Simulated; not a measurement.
# HoAl3Br: what a guessed cell relaxes into, part 2 of 3

Aim: relax a trial structure of HoAl3Br and see where it ends.

DFT PBE, scalar-relativistic, plane waves, PAW; 4f electrons in the core of a trivalent norm-conserving potential. Earlier steps stand in the parts before.

### 3 Rough relaxation on the coarse mesh

Changes to input.yaml since step 2:

```diff
@@ -27 +27,6 @@
   eigenvalues: true
+relax:
+  adjacent_minimum: "off"
+  f_tol: 0.04
+  max_steps: 70
+  cell: { stress_tol: 0.4 }
```

On the command line:

```bash
$ dft run input.yaml --threads 1 --pin off --max-ram 2560MiB --backend cpu --events-out ev --progress --plain --runs-dir out
```

The program printed:

```text
Warning: RAYON_NUM_THREADS=1 ignored (pool sized by the plan → 1); use --threads N
Ho: read from a norm-conserving record beside PAW files; such a site has no one-centre terms, and under a hybrid no exact exchange with its core (scaled_semilocal), whatever hamiltonian.pseudopotentials.frozen_core_exchange says
Engine: dft, x86_64-unknown-linux-gnu
Pseudopotentials: kind: paw
Pseudopotential: Ho, nc, valence charge 11, recommended cutoff 680.284656 eV (normal), <dir>
Pseudopotential: Al, paw, valence charge 3, recommended cutoff 420 eV (normal), Al.paw
Pseudopotential: Br, paw, valence charge 7, recommended cutoff 420 eV (normal), Br.paw
Functional definition: PBE
  parameter kappa = 0.804
  parameter beta = 0.06672455060314922
  exchange = pbe_x(kappa = kappa, mu = beta*pi^2/3)
  correlation = pbe_c(beta = beta)
Crystal: 5 atoms, lattice volume = 119.237 Å³
Basis set: ecut = 690 eV, 4945 PW (Γ), exchange–correlation on 90×90×90 points (8 copies of the dense FFT grid, shifted against one another)
Bands: 19, of which v1, the nominal top of the filled ones, is band 14 counted from 1 (13 counted from 0)
Symmetry: 48 space group operations
Space group: Pm-3m (ITA 221), of the structure as read, at distance tolerance 4.9e-5 Å
k-points: 10 of 64
Non-local potential: Ho, projectors of the file, l = 0: 2, l = 1: 2, l = 2: 2, l = 3: 1
Non-local potential: Al, projectors of the file, l = 0: 2, l = 1: 2, l = 2: 1
Non-local potential: Br, projectors of the file, l = 0: 2, l = 1: 2, l = 2: 2
PAW form: soft (Blöchl's): semilocal exchange-correlation on the pseudo side does not see the compensation charge
PAW one-centre angular grid: Al, 110 points (default); XC on 64 Gauss nodes
PAW one-centre angular grid: Br, 110 points (default); XC on 64 Gauss nodes
Initial density: superposition of atomic densities (chi_scale 0.1, normalization cell, long waves kept (reshape's long-wave potential 0.00 eV rms))
Initial wavefunctions: pseudopotential atomic-orbital guess
Functional: x = pbe(κ = 0.804, μ = 0.2195149727645171), c = pbe(β = 0.06672455060314922)
SCF iter   1: F=—  HF=-5605.585576 eV  |F-HF|=—  |Δ(HF+E_count)|=         —  Δρ=1.64e-1  dr2=1.40e2  ethr=3.10e-3  ⟨swp⟩=6.9  Hψ=1144  notcnv=0
preconditioner: auto → Resta (q_TF=auto, 2.130 Å⁻¹)  ε∞=7.5  [insulator: Δε(μ)=0.575 eV  Ē_g=5.828 eV  σ=0.100 eV  W_gap=0.92  n_scr=18 (ndim 8)  ℏωp=14.8 eV  f_vac=0.000  D(μ)=0.84/eV (n_scr^D=0)  ε∞_Penn≈7.5]
SCF iter   2: F=—  HF=-5592.150137 eV  |F-HF|=—  |Δ(HF+E_count)|=    1.34e1  Δρ=5.63e-2  dr2=8.69e0  ethr=3.10e-3  ⟨swp⟩=4.3  Hψ=640  notcnv=0  defer=9
preconditioner: auto → Kerker (q_TF=auto, 2.130 Å⁻¹)  [metal: Δε(μ)=0.075 eV  Ē_g=5.378 eV  σ=0.100 eV  W_gap=0.40  n_scr=18 (ndim 8)  ℏωp=14.0 eV  f_vac=0.000  D(μ)=5.52/eV (n_scr^D=56)]
SCF iter   3: F=—  HF=-5590.035318 eV  |F-HF|=—  |Δ(HF+E_count)|=    2.11e0  Δρ=2.76e-2  dr2=2.10e0  ethr=3.10e-3  ⟨swp⟩=3.8  Hψ=468  notcnv=0  defer=5
SCF iter   4: F=—  HF=-5589.906741 eV  |F-HF|=—  |Δ(HF+E_count)|=   1.29e-1  Δρ=2.37e-2  dr2=2.18e0  ethr=3.10e-3  ⟨swp⟩=3.0  Hψ=456  notcnv=0  defer=5
SCF iter   5: F=—  HF=-5589.625998 eV  |F-HF|=—  |Δ(HF+E_count)|=   2.81e-1  Δρ=9.65e-3  dr2=4.02e-1  ethr=3.10e-3  ⟨swp⟩=1.1  Hψ=266  notcnv=0  defer=5
SCF iter   6: F=—  HF=-5589.561830 eV  |F-HF|=—  |Δ(HF+E_count)|=   6.42e-2  Δρ=1.44e-3  dr2=8.09e-3  ethr=1.49e-3  ⟨swp⟩=2.4  Hψ=267  notcnv=0  defer=5
SCF iter   7: F=—  HF=-5589.560796 eV  |F-HF|=—  |Δ(HF+E_count)|=   1.03e-3  Δρ=6.80e-4  dr2=2.33e-3  ethr=3.00e-5  ⟨swp⟩=2.3  Hψ=352  notcnv=0  defer=5
SCF iter   8: F=—  HF=-5589.560647 eV  |F-HF|=—  |Δ(HF+E_count)|=   1.50e-4  Δρ=4.22e-4  dr2=9.10e-4  ethr=8.64e-6  ⟨swp⟩=1.3  Hψ=205  notcnv=0  defer=5
SCF iter   9: F=—  HF=-5589.560547 eV  |F-HF|=—  |Δ(HF+E_count)|=   9.96e-5  Δρ=2.05e-4  dr2=1.87e-4  ethr=3.37e-6  ⟨swp⟩=1.1  Hψ=186  notcnv=0  defer=5
SCF iter  10: F=—  HF=-5589.560518 eV  |F-HF|=—  |Δ(HF+E_count)|=   2.90e-5  Δρ=2.25e-5  dr2=1.55e-6  ethr=6.92e-7  ⟨swp⟩=2.0  Hψ=247  notcnv=0  defer=5
SCF iter  11: F=—  HF=-5589.560496 eV  |F-HF|=—  |Δ(HF+E_count)|=   2.19e-5  Δρ=5.29e-6  dr2=9.58e-8  ethr=3.70e-10  ⟨swp⟩=9.7  Hψ=1397  notcnv=0
SCF iter  12: F=-5589.560496 eV  HF=-5589.560496 eV  |F-HF|=1.16e-9  |Δ(HF+E_count)|=   8.67e-9  Δρ=1.55e-6  dr2=3.17e-9  ethr=3.55e-10  ⟨swp⟩=3.6  Hψ=690  notcnv=0
SCF 1 converged in 12 iterations: F = -5589.560496 eV  dr2 = 3.17e-9
relax step   1: F+E_penalty+E_count = -5589.56049600 eV  Δ(F+E_penalty+E_count) = +0.000e0 eV  max|allowed force component| = 1.904e-29 eV/Å  Δτ_max = 0.0000 Å  P = +16.539 GPa  Ω = 119.237 Å³  (12 SCF iters, dr2 threshold 1.00e-7 eV, accepted)
Crystal: 5 atoms, lattice volume = 137.540 Å³
Basis set: ecut = 690 eV, 5695 PW (Γ), exchange–correlation on 90×90×90 points (8 copies of the dense FFT grid, shifted against one another)
Initial density: handed on by an earlier stage of this run
Initial wavefunctions: those handed on with the density
SCF iter   1: F=—  HF=-5591.657999 eV  |F-HF|=—  |Δ(HF+E_count)|=         —  Δρ=2.28e-2  dr2=3.05e0  ethr=3.10e-3  ⟨swp⟩=7.3  Hψ=1122  notcnv=0
preconditioner: auto → Kerker (q_TF=auto, 2.080 Å⁻¹)  [metal: Δε(μ)=0.063 eV  Ē_g=4.573 eV  σ=0.100 eV  W_gap=0.33  n_scr=18 (ndim 8)  ℏωp=13.1 eV  f_vac=0.000  D(μ)=8.43/eV (n_scr^D=80)]
SCF iter   2: F=—  HF=-5591.097314 eV  |F-HF|=—  |Δ(HF+E_count)|=   5.61e-1  Δρ=8.81e-3  dr2=5.60e-1  ethr=3.10e-3  ⟨swp⟩=3.3  Hψ=388  notcnv=0  defer=2
SCF iter   3: F=—  HF=-5590.991740 eV  |F-HF|=—  |Δ(HF+E_count)|=   1.06e-1  Δρ=4.22e-3  dr2=3.10e-2  ethr=2.07e-3  ⟨swp⟩=2.5  Hψ=265  notcnv=0  defer=2
SCF iter   4: F=—  HF=-5590.995198 eV  |F-HF|=—  |Δ(HF+E_count)|=   3.46e-3  Δρ=2.74e-3  dr2=3.43e-2  ethr=1.15e-4  ⟨swp⟩=2.1  Hψ=375  notcnv=0  defer=3
SCF iter   5: F=—  HF=-5590.989755 eV  |F-HF|=—  |Δ(HF+E_count)|=   5.44e-3  Δρ=7.96e-4  dr2=3.11e-3  ethr=1.15e-4  ⟨swp⟩=1.1  Hψ=188  notcnv=0  defer=3
SCF iter   6: F=—  HF=-5590.989574 eV  |F-HF|=—  |Δ(HF+E_count)|=   1.81e-4  Δρ=2.07e-4  dr2=1.89e-4  ethr=1.15e-5  ⟨swp⟩=2.4  Hψ=290  notcnv=0  defer=3
SCF iter   7: F=—  HF=-5590.989552 eV  |F-HF|=—  |Δ(HF+E_count)|=   2.18e-5  Δρ=5.65e-5  dr2=1.26e-5  ethr=6.99e-7  ⟨swp⟩=2.0  Hψ=253  notcnv=0  defer=3
SCF iter   8: F=-5590.989552 eV  HF=-5590.989553 eV  |F-HF|=1.14e-7  |Δ(HF+E_count)|=   2.60e-7  Δρ=9.25e-6  dr2=3.18e-7  ethr=1.85e-9  ⟨swp⟩=7.0  Hψ=1119  notcnv=0
SCF 2 converged in 8 iterations: F = -5590.989552 eV  dr2 = 3.18e-7
relax step   2: F+E_penalty+E_count = -5590.98955243 eV  Δ(F+E_penalty+E_count) = -1.429e0 eV  max|allowed force component| = 2.551e-30 eV/Å  Δτ_max = 0.0000 Å  P = +8.939 GPa  Ω = 137.540 Å³  energy of the carried Pulay correction = -3.017e-4 eV  (8 SCF iters, dr2 threshold 5.00e-7 eV, accepted)
Crystal: 5 atoms, lattice volume = 157.625 Å³
Basis set: ecut = 690 eV, 6451 PW (Γ), exchange–correlation on 90×90×90 points (8 copies of the dense FFT grid, shifted against one another)
SCF iter   1: F=—  HF=-5592.198756 eV  |F-HF|=—  |Δ(HF+E_count)|=         —  Δρ=1.67e-2  dr2=2.01e0  ethr=3.10e-3  ⟨swp⟩=7.1  Hψ=1073  notcnv=0
preconditioner: auto → Kerker (q_TF=auto, 2.033 Å⁻¹)  [metal: Δε(μ)=0.024 eV  Ē_g=4.212 eV  σ=0.100 eV  W_gap=0.14  n_scr=26 (ndim 8)  ℏωp=12.2 eV  f_vac=0.000  D(μ)=10.66/eV (n_scr^D=122)]
SCF iter   2: F=—  HF=-5591.847890 eV  |F-HF|=—  |Δ(HF+E_count)|=   3.51e-1  Δρ=6.61e-3  dr2=3.97e-1  ethr=3.10e-3  ⟨swp⟩=1.5  Hψ=281  notcnv=0
SCF iter   3: F=—  HF=-5591.765147 eV  |F-HF|=—  |Δ(HF+E_count)|=   8.27e-2  Δρ=2.84e-3  dr2=2.23e-2  ethr=1.47e-3  ⟨swp⟩=2.7  Hψ=286  notcnv=0  defer=1
SCF iter   4: F=—  HF=-5591.765300 eV  |F-HF|=—  |Δ(HF+E_count)|=   1.53e-4  Δρ=1.38e-3  dr2=8.85e-3  ethr=8.28e-5  ⟨swp⟩=2.1  Hψ=359  notcnv=0  defer=2
SCF iter   5: F=—  HF=-5591.764120 eV  |F-HF|=—  |Δ(HF+E_count)|=   1.18e-3  Δρ=5.43e-4  dr2=6.83e-4  ethr=3.28e-5  ⟨swp⟩=1.9  Hψ=237  notcnv=0  defer=2
SCF iter   6: F=—  HF=-5591.764413 eV  |F-HF|=—  |Δ(HF+E_count)|=   2.93e-4  Δρ=1.22e-4  dr2=4.78e-5  ethr=2.53e-6  ⟨swp⟩=2.1  Hψ=291  notcnv=0  defer=2
SCF iter   7: F=—  HF=-5591.764382 eV  |F-HF|=—  |Δ(HF+E_count)|=   3.15e-5  Δρ=7.12e-5  dr2=2.71e-5  ethr=1.77e-7  ⟨swp⟩=2.0  Hψ=288  notcnv=0  defer=2
SCF iter   8: F=—  HF=-5591.764379 eV  |F-HF|=—  |Δ(HF+E_count)|=   2.64e-6  Δρ=1.86e-5  dr2=1.52e-6  ethr=1.00e-7  ⟨swp⟩=1.5  Hψ=196  notcnv=0  defer=2
SCF iter   9: F=-5591.764379 eV  HF=-5591.764379 eV  |F-HF|=4.60e-9  |Δ(HF+E_count)|=   7.80e-8  Δρ=3.52e-6  dr2=3.47e-8  ethr=1.85e-9  ⟨swp⟩=7.7  Hψ=922  notcnv=0
SCF 3 converged in 9 iterations: F = -5591.764379 eV  dr2 = 3.47e-8
relax step   3: F+E_penalty+E_count = -5591.76437906 eV  Δ(F+E_penalty+E_count) = -7.748e-1 eV  max|allowed force component| = 5.867e-30 eV/Å  Δτ_max = 0.0000 Å  P = +4.064 GPa  Ω = 157.625 Å³  energy of the carried Pulay correction = -5.873e-4 eV  (9 SCF iters, dr2 threshold 5.00e-7 eV, accepted)
Crystal: 5 atoms, lattice volume = 179.389 Å³
Basis set: ecut = 690 eV, 7249 PW (Γ), exchange–correlation on 90×90×90 points (8 copies of the dense FFT grid, shifted against one another)
SCF iter   1: F=—  HF=-5592.361327 eV  |F-HF|=—  |Δ(HF+E_count)|=         —  Δρ=1.17e-2  dr2=1.21e0  ethr=3.10e-3  ⟨swp⟩=7.1  Hψ=1035  notcnv=0
preconditioner: auto → Kerker (q_TF=auto, 1.990 Å⁻¹)  [metal: Δε(μ)=0.089 eV  Ē_g=3.949 eV  σ=0.100 eV  W_gap=0.47  n_scr=26 (ndim 8)  ℏωp=11.4 eV  f_vac=0.000  D(μ)=14.51/eV (n_scr^D=170)]
SCF iter   2: F=—  HF=-5592.150471 eV  |F-HF|=—  |Δ(HF+E_count)|=   2.11e-1  Δρ=4.65e-3  dr2=2.24e-1  ethr=3.10e-3  ⟨swp⟩=1.0  Hψ=270  notcnv=0
SCF iter   3: F=—  HF=-5592.110077 eV  |F-HF|=—  |Δ(HF+E_count)|=   4.04e-2  Δρ=2.82e-3  dr2=1.48e-2  ethr=8.28e-4  ⟨swp⟩=2.3  Hψ=334  notcnv=0  defer=1
SCF iter   4: F=—  HF=-5592.112985 eV  |F-HF|=—  |Δ(HF+E_count)|=   2.91e-3  Δρ=1.30e-3  dr2=1.44e-2  ethr=5.47e-5  ⟨swp⟩=2.0  Hψ=331  notcnv=0  defer=1
SCF iter   5: F=—  HF=-5592.111176 eV  |F-HF|=—  |Δ(HF+E_count)|=   1.81e-3  Δρ=4.55e-4  dr2=8.10e-4  ethr=5.33e-5  ⟨swp⟩=1.9  Hψ=236  notcnv=0  defer=1
SCF iter   6: F=—  HF=-5592.111150 eV  |F-HF|=—  |Δ(HF+E_count)|=   2.63e-5  Δρ=1.60e-4  dr2=1.12e-4  ethr=3.00e-6  ⟨swp⟩=1.8  Hψ=227  notcnv=0  defer=2
SCF iter   7: F=—  HF=-5592.111077 eV  |F-HF|=—  |Δ(HF+E_count)|=   7.31e-5  Δρ=3.97e-5  dr2=8.80e-6  ethr=4.15e-7  ⟨swp⟩=2.0  Hψ=258  notcnv=0  defer=2
SCF iter   8: F=-5592.111077 eV  HF=-5592.111077 eV  |F-HF|=3.82e-8  |Δ(HF+E_count)|=   2.96e-7  Δρ=5.29e-6  dr2=1.68e-7  ethr=1.85e-9  ⟨swp⟩=6.9  Hψ=1093  notcnv=0
SCF 4 converged in 8 iterations: F = -5592.111077 eV  dr2 = 1.68e-7
relax step   4: F+E_penalty+E_count = -5592.11107725 eV  Δ(F+E_penalty+E_count) = -3.467e-1 eV  max|allowed force component| = 6.687e-30 eV/Å  Δτ_max = 0.0000 Å  P = +1.248 GPa  Ω = 179.389 Å³  energy of the carried Pulay correction = -8.542e-4 eV  (8 SCF iters, dr2 threshold 5.00e-7 eV, accepted)
Crystal: 5 atoms, lattice volume = 197.346 Å³
Basis set: ecut = 690 eV, 8217 PW (Γ), exchange–correlation on 90×90×90 points (8 copies of the dense FFT grid, shifted against one another)
iter 1 solved again at ethr=2.54e-3 eV; its pass at ethr=3.10e-3 eV (dr2=6.85e-1 eV) is discarded
SCF iter   1: F=—  HF=-5592.278254 eV  |F-HF|=—  |Δ(HF+E_count)|=         —  Δρ=8.57e-3  dr2=6.84e-1  ethr=2.54e-3  ⟨swp⟩=1.0  Hψ=1249  notcnv=0
preconditioner: auto → Kerker (q_TF=auto, 1.958 Å⁻¹)  [metal: Δε(μ)=0.041 eV  Ē_g=3.716 eV  σ=0.100 eV  W_gap=0.22  n_scr=26 (ndim 8)  ℏωp=10.9 eV  f_vac=0.000  D(μ)=18.59/eV (n_scr^D=250)]
SCF iter   2: F=—  HF=-5592.167040 eV  |F-HF|=—  |Δ(HF+E_count)|=   1.11e-1  Δρ=2.78e-3  dr2=8.87e-2  ethr=2.53e-3  ⟨swp⟩=1.2  Hψ=197  notcnv=0
SCF iter   3: F=—  HF=-5592.151852 eV  |F-HF|=—  |Δ(HF+E_count)|=   1.52e-2  Δρ=1.71e-3  dr2=7.52e-3  ethr=3.29e-4  ⟨swp⟩=2.0  Hψ=355  notcnv=0
SCF iter   4: F=—  HF=-5592.152212 eV  |F-HF|=—  |Δ(HF+E_count)|=   3.60e-4  Δρ=4.00e-4  dr2=1.30e-3  ethr=2.79e-5  ⟨swp⟩=2.3  Hψ=283  notcnv=0
SCF iter   5: F=—  HF=-5592.152432 eV  |F-HF|=—  |Δ(HF+E_count)|=   2.20e-4  Δρ=2.73e-4  dr2=4.43e-4  ethr=4.82e-6  ⟨swp⟩=2.0  Hψ=245  notcnv=0
SCF iter   6: F=—  HF=-5592.152384 eV  |F-HF|=—  |Δ(HF+E_count)|=   4.84e-5  Δρ=4.03e-5  dr2=6.24e-6  ethr=1.64e-6  ⟨swp⟩=2.2  Hψ=252  notcnv=0
SCF iter   7: F=—  HF=-5592.152392 eV  |F-HF|=—  |Δ(HF+E_count)|=   8.46e-6  Δρ=1.28e-5  dr2=6.72e-7  ethr=2.31e-8  ⟨swp⟩=2.0  Hψ=315  notcnv=0
SCF iter   8: F=-5592.152394 eV  HF=-5592.152394 eV  |F-HF|=2.72e-8  |Δ(HF+E_count)|=   1.53e-6  Δρ=3.77e-6  dr2=8.14e-8  ethr=1.85e-9  ⟨swp⟩=7.8  Hψ=930  notcnv=0
SCF 5 converged in 8 iterations: F = -5592.152394 eV  dr2 = 8.14e-8
relax step   5: F+E_penalty+E_count = -5592.15239391 eV  Δ(F+E_penalty+E_count) = -4.132e-2 eV  max|allowed force component| = 1.102e-29 eV/Å  Δτ_max = 0.0000 Å  P = -0.443 GPa  Ω = 197.346 Å³  energy of the carried Pulay correction = -1.048e-3 eV  (8 SCF iters, dr2 threshold 5.00e-7 eV, accepted)
Crystal: 5 atoms, lattice volume = 192.306 Å³
Basis set: ecut = 690 eV, 7881 PW (Γ), exchange–correlation on 90×90×90 points (8 copies of the dense FFT grid, shifted against one another)
iter 1 solved again at ethr=2.10e-4 eV; its pass at ethr=3.10e-3 eV (dr2=5.68e-2 eV) is discarded
SCF iter   1: F=—  HF=-5592.168748 eV  |F-HF|=—  |Δ(HF+E_count)|=         —  Δρ=2.56e-3  dr2=5.74e-2  ethr=2.10e-4  ⟨swp⟩=1.1  Hψ=1163  notcnv=0
preconditioner: auto → Kerker (q_TF=auto, 1.967 Å⁻¹)  [metal: Δε(μ)=0.028 eV  Ē_g=3.627 eV  σ=0.100 eV  W_gap=0.16  n_scr=26 (ndim 8)  ℏωp=11.0 eV  f_vac=0.000  D(μ)=16.57/eV (n_scr^D=202)]
SCF iter   2: F=—  HF=-5592.161461 eV  |F-HF|=—  |Δ(HF+E_count)|=   7.29e-3  Δρ=1.03e-3  dr2=1.20e-2  ethr=2.10e-4  ⟨swp⟩=1.4  Hψ=197  notcnv=0
SCF iter   3: F=—  HF=-5592.159645 eV  |F-HF|=—  |Δ(HF+E_count)|=   1.82e-3  Δρ=4.07e-4  dr2=5.30e-4  ethr=4.44e-5  ⟨swp⟩=2.1  Hψ=239  notcnv=0
SCF iter   4: F=—  HF=-5592.159658 eV  |F-HF|=—  |Δ(HF+E_count)|=   1.28e-5  Δρ=9.03e-5  dr2=1.76e-5  ethr=1.96e-6  ⟨swp⟩=2.6  Hψ=304  notcnv=0
SCF iter   5: F=—  HF=-5592.159625 eV  |F-HF|=—  |Δ(HF+E_count)|=   3.25e-5  Δρ=2.93e-5  dr2=2.50e-6  ethr=6.54e-8  ⟨swp⟩=2.1  Hψ=322  notcnv=0
SCF iter   6: F=-5592.159627 eV  HF=-5592.159627 eV  |F-HF|=1.73e-7  |Δ(HF+E_count)|=   2.03e-6  Δρ=7.68e-6  dr2=1.93e-7  ethr=1.81e-9  ⟨swp⟩=7.0  Hψ=1007  notcnv=0
SCF 6 converged in 6 iterations: F = -5592.159627 eV  dr2 = 1.93e-7
relax step   6: F+E_penalty+E_count = -5592.15962749 eV  Δ(F+E_penalty+E_count) = -7.234e-3 eV  max|allowed force component| = 4.166e-30 eV/Å  Δτ_max = 0.0000 Å  P = -0.008 GPa  Ω = 192.306 Å³  energy of the carried Pulay correction = -9.956e-4 eV  (6 SCF iters, dr2 threshold 4.90e-7 eV, accepted)
Basis set: ecut = 690 eV, 7881 PW (Γ), exchange–correlation on 100×100×100 points (8 copies of the dense FFT grid, shifted against one another)
Initial wavefunctions: pseudopotential atomic-orbital guess (no wavefunctions were taken with the density)
iter 1 solved again at ethr=1.36e-6 eV; its pass at ethr=3.10e-3 eV (dr2=3.66e-4 eV) is discarded
SCF iter   1: F=—  HF=-5592.214012 eV  |F-HF|=—  |Δ(HF+E_count)|=         —  Δρ=1.16e-3  dr2=2.77e-4  ethr=1.36e-6  ⟨swp⟩=3.5  Hψ=1615  notcnv=0
preconditioner: auto → Kerker (q_TF=auto, 1.967 Å⁻¹)  [metal: Δε(μ)=0.063 eV  Ē_g=3.661 eV  σ=0.100 eV  W_gap=0.32  n_scr=26 (ndim 8)  ℏωp=11.0 eV  f_vac=0.000  D(μ)=17.46/eV (n_scr^D=202)]
SCF iter   2: F=—  HF=-5592.214261 eV  |F-HF|=—  |Δ(HF+E_count)|=   2.49e-4  Δρ=5.92e-4  dr2=6.61e-5  ethr=1.03e-6  ⟨swp⟩=1.3  Hψ=209  notcnv=0
SCF iter   3: F=—  HF=-5592.214372 eV  |F-HF|=—  |Δ(HF+E_count)|=   1.12e-4  Δρ=3.07e-5  dr2=1.21e-6  ethr=2.45e-7  ⟨swp⟩=2.9  Hψ=310  notcnv=0
SCF iter   4: F=—  HF=-5592.214204 eV  |F-HF|=—  |Δ(HF+E_count)|=   1.68e-4  Δρ=9.18e-6  dr2=9.27e-8  ethr=4.47e-9  ⟨swp⟩=2.2  Hψ=310  notcnv=0
SCF iter   5: F=—  HF=-5592.214205 eV  |F-HF|=—  |Δ(HF+E_count)|=   4.48e-8  Δρ=1.68e-6  dr2=9.88e-9  ethr=3.43e-10  ⟨swp⟩=2.1  Hψ=341  notcnv=0
SCF iter   6: F=-5592.214205 eV  HF=-5592.214205 eV  |F-HF|=1.56e-9  |Δ(HF+E_count)|=   5.46e-9  Δρ=7.14e-7  dr2=1.86e-9  ethr=1.19e-11  ⟨swp⟩=6.1  Hψ=917  notcnv=0
SCF 7 converged in 6 iterations: F = -5592.214205 eV  dr2 = 1.86e-9
relax step   7: F+E_penalty+E_count = -5592.21420452 eV  Δ(F+E_penalty+E_count) = -5.458e-2 eV  max|allowed force component| = 5.008e-30 eV/Å  Δτ_max = 0.0000 Å  P = +0.338 GPa  Ω = 192.306 Å³  stress off target by 3.38e-1 GPa  SCF on the basis re-selected at this cell (its energy is not comparable with the rows above)  (6 SCF iters)
basis re-selected at this cell: Δ(F+E_penalty+E_count) = -5.458e-2 eV, ΔP = +0.346 GPa vs the last step (what re-selecting the basis moved, of the pressure what is left beyond the Pulay correction that the steps carried, after the strain that the cell walked since its last selection, with what the two solves' SCF thresholds leave and, on support functions, any second-order correction that the steps lacked; it is no measure of the basis error at this ecutwfc). The dense FFT grid was sized anew with the basis: this SCF ran on 50×50×50 points, the steps before it on 45×45×45, so part of this shift can come from that change (see relax.cell in the input reference). This SCF's stress stands 3.38e-1 GPa from its target on what of the cell is left free (relax.cell.stress_tol is 4.00e-1 GPa) and its largest allowed force component is 5.01e-30 eV/Å (relax.f_tol is 4.00e-2 eV/Å): within both
SCF converged after 6 iterations
Free energy (F): -5592.214205 eV
Harris-Foulkes:  -5592.214205 eV  (|F-HF|=1.56e-9)
Internal energy: -5592.126846 eV  (E = F + TS)
E sigma→0 (E₀):  -5592.170525 eV
Entropy (-TS):   -0.087359 eV (-17.472 meV/atom)
Fermi energy:    2.635802 eV
--- Per-component energies (eV) ---
  E_band       = -238.861673
  E_kinetic    = 482.655953
  E_local      = -1292.344977  (includes V_loc(G=0)·N_el)
  E_nonlocal   = 119.509380
  E_hartree    = 426.972401
  E_xc         = -674.810227
  E_vxc        = -380.080924  (∫ρ·V_xc dr)
  E_paw        = -3648.371952  (= ΣΔE_a)
  E_vpaw       = -22.546057  (= ΣTr[D̂ρ^β])
  E_aug_tail   = -0.000001  (compensation charges beyond the density's cutoff)
  E_ewald      = -1005.737423
  E_smearing   = -0.087359  (= −TS)
  E_closure    = 0.000000  (closes the sum)
  Σ components = -5592.214205   (vs F -5592.214205, Δ=0.00e0)
--- Forces (eV/Å), atoms counted from 1 ---
  atom   1  Ho    -0.00000000     0.00000000     0.00000000
  atom   2  Al     0.00000000     0.00000000     0.00000000
  atom   3  Al    -0.00000000     0.00000000     0.00000000
  atom   4  Al    -0.00000000     0.00000000    -0.00000000
  atom   5  Br     0.00000000     0.00000000    -0.00000000
  max |Σ_I F_I| component: 6.52e-30 eV/Å
--- Stress (GPa, compression-positive) ---
        0.338180       0.000000      -0.000000
        0.000000       0.338180       0.000000
       -0.000000       0.000000       0.338180
  P = ⅓ Tr σ = 0.3382 GPa (3.382 kbar)
--- Band table (eV; the first three rows and the last of 10) ---
  k-point 0: bands = ["-46.1617", "-21.0923", "-21.0923", "-21.0923", "-11.3187", "-3.2659", "-1.1672", "-1.1672", "0.3236", "0.3236", "0.3236", "2.7739", "2.7739", "2.7739", "4.0484", "4.0484", "4.0484", "5.0371", "5.0371"]
  k-point 1: bands = ["-46.1616", "-21.0944", "-21.0923", "-21.0923", "-11.3159", "-3.1102", "-1.3297", "-1.1320", "0.3759", "0.3759", "0.6238", "2.1285", "2.7425", "2.7425", "3.4346", "3.4346", "4.0867", "4.4710", "4.9886"]
  k-point 2: bands = ["-46.1616", "-21.0965", "-21.0923", "-21.0923", "-11.3132", "-2.9370", "-1.4418", "-1.0955", "0.4332", "0.4332", "0.7747", "1.7929", "2.7171", "2.7171", "3.0683", "3.0683", "4.0922", "4.1266", "4.1447"]
  k-point 9: bands = ["-46.1615", "-21.0963", "-21.0963", "-21.0963", "-11.3049", "-1.1943", "-1.1943", "-1.1943", "-0.0766", "-0.0498", "-0.0498", "-0.0498", "2.3993", "2.3993", "2.5767", "2.5767", "2.5767", "6.8344", "6.8344"]
--- Relaxed structure (6 steps of the walk, 6 accepted, 1 SCFs on fresh bases) ---
  F+E_penalty+E_count = -5592.21420452 eV   max|allowed force component| = 5.008e-30 eV/Å   (the final SCF, on the basis selected at the relaxed cell)
  cell:  # Å, volume = 192.3057 Å³
    - [5.772058681152669, 1.8055593228630336e-33, -3.851859888774471e-33]
    - [1.7734604904565795e-33, 5.772058681152668, -5.135813185032629e-34]
    - [-5.906185162787523e-33, -5.135813185032629e-34, 5.772058681152668]
  atoms:
    - { symbol: Ho, position: [0.5, 0.5, 0.5] }
    - { symbol: Al, position: [4.17380013730598e-35, 0.5, 0.5] }
    - { symbol: Al, position: [0.5, 1.8260375600712305e-34, 0.5] }
    - { symbol: Al, position: [0.5, 0.5, 3.339040109844575e-34] }
    - { symbol: Br, position: [-6.260700205958322e-35, -1.3043125429081067e-34, -1.0956225360427521e-34] }
```

It took 62 s on 1 thread of Intel Xeon at 2.50GHz (Skylake/Cascade Lake), shared host; peak memory 0.49 GiB.

Step by step:

| step | energy from step 1 (eV/cell) | largest force component (eV/Å) | pressure (GPa) | volume (Å³) |
| --- | --- | --- | --- | --- |
| 1 | 0.0000 | 0.0000 | 16.54 | 119.24 |
| 2 | -1.4291 | 0.0000 | 8.94 | 137.54 |
| 3 | -2.2039 | 0.0000 | 4.06 | 157.63 |
| 4 | -2.5506 | 0.0000 | 1.25 | 179.39 |
| 5 | -2.5919 | 0.0000 | -0.44 | 197.35 |
| 6 | -2.5991 | 0.0000 | -0.01 | 192.31 |
| 7 | -2.6537 | 0.0000 | 0.34 | 192.31 |

Step 1 is the start. Step 7 repeats the geometry before it on a plane-wave basis chosen anew for that cell, so its energy need not be comparable with the rows above.

|  | before | after | change |
| --- | --- | --- | --- |
| a (Å) | 4.922 | 5.772 | +17.3 % |
| b (Å) | 4.922 | 5.772 | +17.3 % |
| c (Å) | 4.922 | 5.772 | +17.3 % |
| volume (Å³/atom) | 23.85 | 38.46 | +61.3 % |
| shortest distance (Å) | 2.461 | 2.886 | +17.3 % |
| space group (0.01 Å) | Pm-3m | Pm-3m | same |

The run keeps the 48 symmetry operations of the start, so it could not have lowered the symmetry.

[end of part 2 of 3]
